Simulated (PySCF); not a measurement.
# ClFH4OSi2: NMR shifts at several levels of theory, part 2 of 2

PySCF 2.14.0. Atoms count from 0.

### Step 9. Nuclear shieldings: KT2/pcSseg-2

Job settings and geometry (Å):

```
{"job": {"kind": "nmr", "xc": "KT2", "basis": "pcSseg-2", "pop": false}, "charge": 0, "multiplicity": 1}
F     -1.517139     1.835100     0.053384
Si    -1.568938     0.217627     0.024585
O     -0.096690    -0.352621    -0.443997
Si     1.537135    -0.314319    -0.222506
Cl     1.952123    -0.431131     1.795543
H     -2.563006    -0.195949    -0.992224
H     -1.889086    -0.247193     1.395748
H      2.097610     0.961010    -0.734042
H      2.122799    -1.499207    -0.893186
```

Method: GIAO KT2/pcSseg-2 NMR shielding, non-relativistic, gas phase.

The program printed:

```text
coarse grid: 9528 points
cycle   1  E = -1227.5614227376  dE =  4.475e-01  |g| = 1.121e+00  |ddm| = 2.307e+00
cycle   2  E = -1226.6100251938  dE =  9.514e-01  |g| = 2.465e+00  |ddm| = 1.978e+00
cycle   3  E = -1227.7624673203  dE = -1.152e+00  |g| = 2.157e-01  |ddm| = 1.605e+00
cycle   4  E = -1227.7688357162  dE = -6.368e-03  |g| = 1.590e-01  |ddm| = 2.931e-01
cycle   5  E = -1227.7737813379  dE = -4.946e-03  |g| = 4.445e-02  |ddm| = 1.218e-01
cycle   6  E = -1227.7740761791  dE = -2.948e-04  |g| = 1.353e-02  |ddm| = 2.918e-02
cycle   7  E = -1227.7741106220  dE = -3.444e-05  |g| = 3.800e-03  |ddm| = 1.261e-02
cycle   8  E = -1227.7741139066  dE = -3.285e-06  |g| = 1.012e-03  |ddm| = 4.102e-03
final grid: 79904 points
cycle   9  E = -1227.8044820490  dE = -2.735e-04  |g| = 3.022e-02  |ddm| = 3.869e-02
cycle  10  E = -1227.8042253872  dE =  2.567e-04  |g| = 4.708e-02  |ddm| = 3.537e-02
cycle  11  E = -1227.8045586866  dE = -3.333e-04  |g| = 1.093e-02  |ddm| = 2.726e-02
cycle  12  E = -1227.8045768296  dE = -1.814e-05  |g| = 2.618e-03  |ddm| = 6.168e-03
cycle  13  E = -1227.8045781327  dE = -1.303e-06  |g| = 5.026e-04  |ddm| = 1.605e-03
cycle  14  E = -1227.8045781798  dE = -4.702e-08  |g| = 1.453e-04  |ddm| = 4.782e-04
cycle  15  E = -1227.8045781838  dE = -4.084e-09  |g| = 3.115e-05  |ddm| = 1.308e-04
cycle  16  E = -1227.8045781841  dE = -2.092e-10  |g| = 1.378e-05  |ddm| = 4.374e-05
converged SCF energy = -1227.8045781841

GIAO shielding tensors (ppm)
atom      isotropic    diamagn.    paramagn.     s11        s22        s33       span
  0 F      315.475     469.009    -153.534    227.992    331.084    387.348    159.356
  1 Si     380.196     878.686    -498.490    362.635    383.416    394.538     31.904
  2 O      214.975     397.604    -182.629    193.545    212.846    238.534     44.989
  3 Si     370.746     878.700    -507.954    346.345    368.545    397.348     51.003
  4 Cl     871.753    1150.486    -278.733    696.079    923.766    995.415    299.336
  5 H       25.948      27.888      -1.940     22.706     23.791     31.348      8.642
  6 H       25.755      28.726      -2.971     22.468     24.555     30.242      7.774
  7 H       25.273      28.027      -2.754     21.723     23.753     30.343      8.620
  8 H       25.434      27.422      -1.988     21.648     23.832     30.822      9.174
```

It took 27 s on 1 thread of Arm Neoverse V2, shared host; peak memory 0.92 GiB.

This run: δ F0 -179.1, Si3 -19.8, Si1 -29.2, O2 109.4, H7 5.82, H5 5.33 ppm (means over like atoms).

### Step 10. Nuclear shieldings: KT3/pcSseg-2

Same as in step 9 but for these lines:

```diff
@@ -1,2 +1,2 @@
-{"job": {"kind": "nmr", "xc": "KT2", "basis": "pcSseg-2", "pop": false}, "charge": 0, "multiplicity": 1}
+{"job": {"kind": "nmr", "xc": "KT3", "basis": "pcSseg-2", "pop": false}, "charge": 0, "multiplicity": 1}
 F     -1.517139     1.835100     0.053384
```

Method: GIAO KT3/pcSseg-2 NMR shielding, non-relativistic, gas phase.

The program printed:

```text
coarse grid: 9528 points
cycle   1  E = -1226.5864048432  dE =  4.265e-01  |g| = 1.137e+00  |ddm| = 2.356e+00
cycle   2  E = -1225.6718635668  dE =  9.145e-01  |g| = 2.433e+00  |ddm| = 2.034e+00
cycle   3  E = -1226.7942195020  dE = -1.122e+00  |g| = 2.155e-01  |ddm| = 1.646e+00
cycle   4  E = -1226.8009656238  dE = -6.746e-03  |g| = 1.523e-01  |ddm| = 2.887e-01
cycle   5  E = -1226.8055537970  dE = -4.588e-03  |g| = 4.354e-02  |ddm| = 1.189e-01
cycle   6  E = -1226.8058443092  dE = -2.905e-04  |g| = 1.289e-02  |ddm| = 2.855e-02
cycle   7  E = -1226.8058753780  dE = -3.107e-05  |g| = 3.653e-03  |ddm| = 1.180e-02
cycle   8  E = -1226.8058784752  dE = -3.097e-06  |g| = 9.294e-04  |ddm| = 3.887e-03
final grid: 79904 points
cycle   9  E = -1226.8325141501  dE = -2.653e-04  |g| = 3.644e-02  |ddm| = 4.554e-02
cycle  10  E = -1226.8320995629  dE =  4.146e-04  |g| = 5.844e-02  |ddm| = 4.526e-02
cycle  11  E = -1226.8326455285  dE = -5.460e-04  |g| = 1.183e-02  |ddm| = 3.390e-02
cycle  12  E = -1226.8326674774  dE = -2.195e-05  |g| = 2.742e-03  |ddm| = 6.858e-03
cycle  13  E = -1226.8326689467  dE = -1.469e-06  |g| = 5.203e-04  |ddm| = 1.819e-03
cycle  14  E = -1226.8326689990  dE = -5.230e-08  |g| = 1.390e-04  |ddm| = 4.780e-04
cycle  15  E = -1226.8326690024  dE = -3.341e-09  |g| = 3.455e-05  |ddm| = 1.189e-04
cycle  16  E = -1226.8326690026  dE = -2.753e-10  |g| = 1.341e-05  |ddm| = 4.523e-05
converged SCF energy = -1226.8326690026

GIAO shielding tensors (ppm)
atom      isotropic    diamagn.    paramagn.     s11        s22        s33       span
  0 F      324.486     469.957    -145.471    242.903    340.925    389.631    146.728
  1 Si     393.481     877.976    -484.495    377.424    397.110    405.907     28.483
  2 O      224.495     397.729    -173.234    209.839    220.159    243.486     33.648
  3 Si     382.834     877.988    -495.154    360.763    380.902    406.838     46.075
  4 Cl     884.609    1150.699    -266.091    720.133    927.656   1006.037    285.904
  5 H       26.360      28.257      -1.897     23.117     24.188     31.774      8.657
  6 H       26.173      29.203      -3.030     22.895     24.957     30.668      7.773
  7 H       25.698      28.512      -2.814     22.160     24.156     30.777      8.617
  8 H       25.858      27.799      -1.941     22.086     24.228     31.260      9.174
```

Wall time 28 s (1 thread of Arm Neoverse V2, shared host); peak memory 0.92 GiB.

In short: δ F0 -177.6, Si3 -24.6, Si1 -35.2, O2 99.3, H7 5.58, H5 5.09 ppm (means over like atoms).

### Step 11. NMR shieldings: B97-D/pcSseg-2

Same as in step 10 but for these lines:

```diff
@@ -1,2 +1,2 @@
-{"job": {"kind": "nmr", "xc": "KT3", "basis": "pcSseg-2", "pop": false}, "charge": 0, "multiplicity": 1}
+{"job": {"kind": "nmr", "xc": "B97-D", "basis": "pcSseg-2", "pop": false}, "charge": 0, "multiplicity": 1}
 F     -1.517139     1.835100     0.053384
```

With the program's defaults for keys left out, this is: GIAO B97-D/pcSseg-2 NMR shielding, non-relativistic, gas phase.

The program printed:

```text
coarse grid: 9528 points
cycle   1  E = -1216.7191475877  dE =  3.992e-01  |g| = 1.108e+00  |ddm| = 2.377e+00
cycle   2  E = -1215.8785039167  dE =  8.406e-01  |g| = 2.367e+00  |ddm| = 1.854e+00
cycle   3  E = -1216.9115028409  dE = -1.033e+00  |g| = 2.238e-01  |ddm| = 1.478e+00
cycle   4  E = -1216.9193188734  dE = -7.816e-03  |g| = 1.522e-01  |ddm| = 2.767e-01
cycle   5  E = -1216.9234773943  dE = -4.159e-03  |g| = 4.179e-02  |ddm| = 1.062e-01
cycle   6  E = -1216.9237360017  dE = -2.586e-04  |g| = 1.254e-02  |ddm| = 2.720e-02
cycle   7  E = -1216.9237637239  dE = -2.772e-05  |g| = 3.691e-03  |ddm| = 1.134e-02
cycle   8  E = -1216.9237668332  dE = -3.109e-06  |g| = 8.635e-04  |ddm| = 3.872e-03
final grid: 79904 points
cycle   9  E = -1216.9132892102  dE = -6.513e-05  |g| = 2.260e-02  |ddm| = 3.508e-02
cycle  10  E = -1216.9131371918  dE =  1.520e-04  |g| = 3.772e-02  |ddm| = 2.799e-02
cycle  11  E = -1216.9133479938  dE = -2.108e-04  |g| = 5.187e-03  |ddm| = 1.963e-02
cycle  12  E = -1216.9133512358  dE = -3.242e-06  |g| = 1.680e-03  |ddm| = 3.061e-03
cycle  13  E = -1216.9133517551  dE = -5.194e-07  |g| = 3.366e-04  |ddm| = 1.026e-03
cycle  14  E = -1216.9133517769  dE = -2.178e-08  |g| = 7.871e-05  |ddm| = 2.772e-04
cycle  15  E = -1216.9133517779  dE = -9.798e-10  |g| = 2.655e-05  |ddm| = 7.270e-05
converged SCF energy = -1216.9133517779

GIAO shielding tensors (ppm)
atom      isotropic    diamagn.    paramagn.     s11        s22        s33       span
  0 F      326.620     468.881    -142.261    247.862    342.708    389.292    141.430
  1 Si     377.605     876.498    -498.893    361.100    382.131    389.583     28.483
  2 O      225.237     397.469    -172.232    212.425    220.615    242.671     30.246
  3 Si     364.857     876.550    -511.693    343.545    363.971    387.055     43.510
  4 Cl     877.509    1149.785    -272.276    708.989    923.372   1000.168    291.179
  5 H       26.350      28.269      -1.920     23.112     24.195     31.741      8.628
  6 H       26.157      29.130      -2.973     22.892     24.959     30.620      7.728
  7 H       25.678      28.421      -2.743     22.150     24.154     30.732      8.582
  8 H       25.842      27.778      -1.936     22.072     24.232     31.221      9.149
```

Run time: 27 s. Hardware: 1 thread of Arm Neoverse V2, shared host; peak memory 0.93 GiB.

Key values: δ F0 -172.4, Si3 -28.3, Si1 -41.0, O2 100.0, H7 5.64, H5 5.14 ppm (means over like atoms).

### Step 12. Shielding tensors: B3LYP/pcSseg-2

Same as in step 11 but for these lines:

```diff
@@ -1,2 +1,2 @@
-{"job": {"kind": "nmr", "xc": "B97-D", "basis": "pcSseg-2", "pop": false}, "charge": 0, "multiplicity": 1}
+{"job": {"kind": "nmr", "xc": "B3LYP", "basis": "pcSseg-2", "pop": false}, "charge": 0, "multiplicity": 1}
 F     -1.517139     1.835100     0.053384
```

Level: GIAO B3LYP/pcSseg-2 NMR shielding, non-relativistic, gas phase.

The program printed:

```text
coarse grid: 9528 points
cycle   1  E = -1216.9028580010  dE =  3.513e-01  |g| = 1.003e+00  |ddm| = 2.322e+00
cycle   2  E = -1216.5401069673  dE =  3.628e-01  |g| = 1.745e+00  |ddm| = 1.283e+00
cycle   3  E = -1217.0626011770  dE = -5.225e-01  |g| = 1.386e-01  |ddm| = 8.923e-01
cycle   4  E = -1217.0656695620  dE = -3.068e-03  |g| = 8.182e-02  |ddm| = 1.493e-01
cycle   5  E = -1217.0667928474  dE = -1.123e-03  |g| = 1.954e-02  |ddm| = 4.916e-02
cycle   6  E = -1217.0668449802  dE = -5.213e-05  |g| = 5.591e-03  |ddm| = 1.216e-02
cycle   7  E = -1217.0668498276  dE = -4.847e-06  |g| = 1.134e-03  |ddm| = 4.001e-03
final grid: 79904 points
cycle   8  E = -1217.0673702290  dE = -2.097e-05  |g| = 2.575e-03  |ddm| = 1.413e-02
cycle   9  E = -1217.0673698039  dE =  4.251e-07  |g| = 2.838e-03  |ddm| = 2.508e-03
cycle  10  E = -1217.0673709030  dE = -1.099e-06  |g| = 7.454e-04  |ddm| = 1.432e-03
cycle  11  E = -1217.0673709878  dE = -8.486e-08  |g| = 1.442e-04  |ddm| = 3.923e-04
cycle  12  E = -1217.0673709908  dE = -2.971e-09  |g| = 6.671e-05  |ddm| = 1.076e-04
cycle  13  E = -1217.0673709914  dE = -6.344e-10  |g| = 1.521e-05  |ddm| = 3.203e-05
converged SCF energy = -1217.0673709914

GIAO shielding tensors (ppm)
atom      isotropic    diamagn.    paramagn.     s11        s22        s33       span
  0 F      329.144     468.995    -139.851    250.980    345.221    391.231    140.251
  1 Si     366.312     875.141    -508.829    348.113    370.985    379.839     31.727
  2 O      224.788     397.540    -172.751    213.434    218.986    241.945     28.511
  3 Si     352.867     875.243    -522.375    334.223    350.284    374.096     39.873
  4 Cl     879.766    1148.882    -269.116    710.208    924.521   1004.568    294.360
  5 H       26.415      28.161      -1.746     23.154     24.239     31.852      8.699
  6 H       26.243      28.921      -2.678     22.965     25.041     30.721      7.756
  7 H       25.776      28.230      -2.455     22.247     24.229     30.851      8.604
  8 H       25.924      27.670      -1.747     22.132     24.301     31.339      9.208
```

Wall time 22 s (1 thread of Arm Neoverse V2, shared host); peak memory 1.1 GiB.

Key values: δ F0 -159.4, Si3 -28.3, Si1 -41.7, O2 101.1, H7 5.54, H5 5.06 ppm (means over like atoms).

### Step 13. Comparing the runs: NMR shifts

Shifts (ppm), means over like atoms, with basis size and wall time:

```csv
run,H7,H5,F0,Si3,Si1,O2,Cl4,functions,time
HF/pcSseg-2,4.96,4.54,-118.6,-32.6,-45.7,63.3,-4,257,13 s
LDA/pcSseg-2,6.14,5.64,-172.3,-15.1,-24.5,127.6,96,257,22 s
PBE/pcSseg-2,5.87,5.37,-173.5,-22.2,-32.9,113.0,70,257,26 s
BLYP/pcSseg-2,5.75,5.26,-174.0,-29.8,-43.3,113.2,63,257,26 s
BP86/pcSseg-2,5.85,5.35,-173.4,-23.1,-34.4,110.0,66,257,26 s
OPBE/pcSseg-2,5.74,5.25,-171.9,-19.0,-27.8,98.3,54,257,28 s
KT2/pcSseg-2,5.82,5.33,-179.1,-19.8,-29.2,109.4,71,257,27 s
KT3/pcSseg-2,5.58,5.09,-177.6,-24.6,-35.2,99.3,53,257,28 s
B97-D/pcSseg-2,5.64,5.14,-172.4,-28.3,-41.0,100.0,49,257,27 s
B3LYP/pcSseg-2,5.54,5.06,-159.4,-28.3,-41.7,101.1,48,257,22 s
```

### Step 14. Summary of results

The summary covers parts 1 to 2.

| quantity | value |
| --- | --- |
| point group | C1 |
| rotational constants (main isotopes) | 4.65, 1.18, 1.08 GHz |
| 1H shifts against TMS (HF/pcSseg-2, means over atoms taken as alike) | 4.96, 4.54 ppm |
| 19F shifts against CFCl3 (HF/pcSseg-2) | -118.6 ppm |
| 29Si shifts against TMS (HF/pcSseg-2) | -32.6, -45.7 ppm |
| 17O shifts against H2O (HF/pcSseg-2) | 63.3 ppm |
| 35Cl shifts against HCl (HF/pcSseg-2) | -4 ppm |
| range of the shift of Cl4 | -4 to 96 ppm |

What this shows: Single values in the summary come from the first run of each kind that ended normally (HF/pcSseg-2), which need not be the best level. Over 13 steps the energy fell by 0.322 eV; of the close pairs, Si3–Cl4 changed most, 1.989 to 2.064 Å. No frequency check was run at this level, so the end point may be a saddle. At HF/pcSseg-2: The widest tensor belongs to Cl4: span 232 ppm, with a paramagnetic part of -199 ppm. Across the 10 runs the shift of Cl4 moves most, between -4 (HF/pcSseg-2) and 96 ppm (LDA/pcSseg-2).
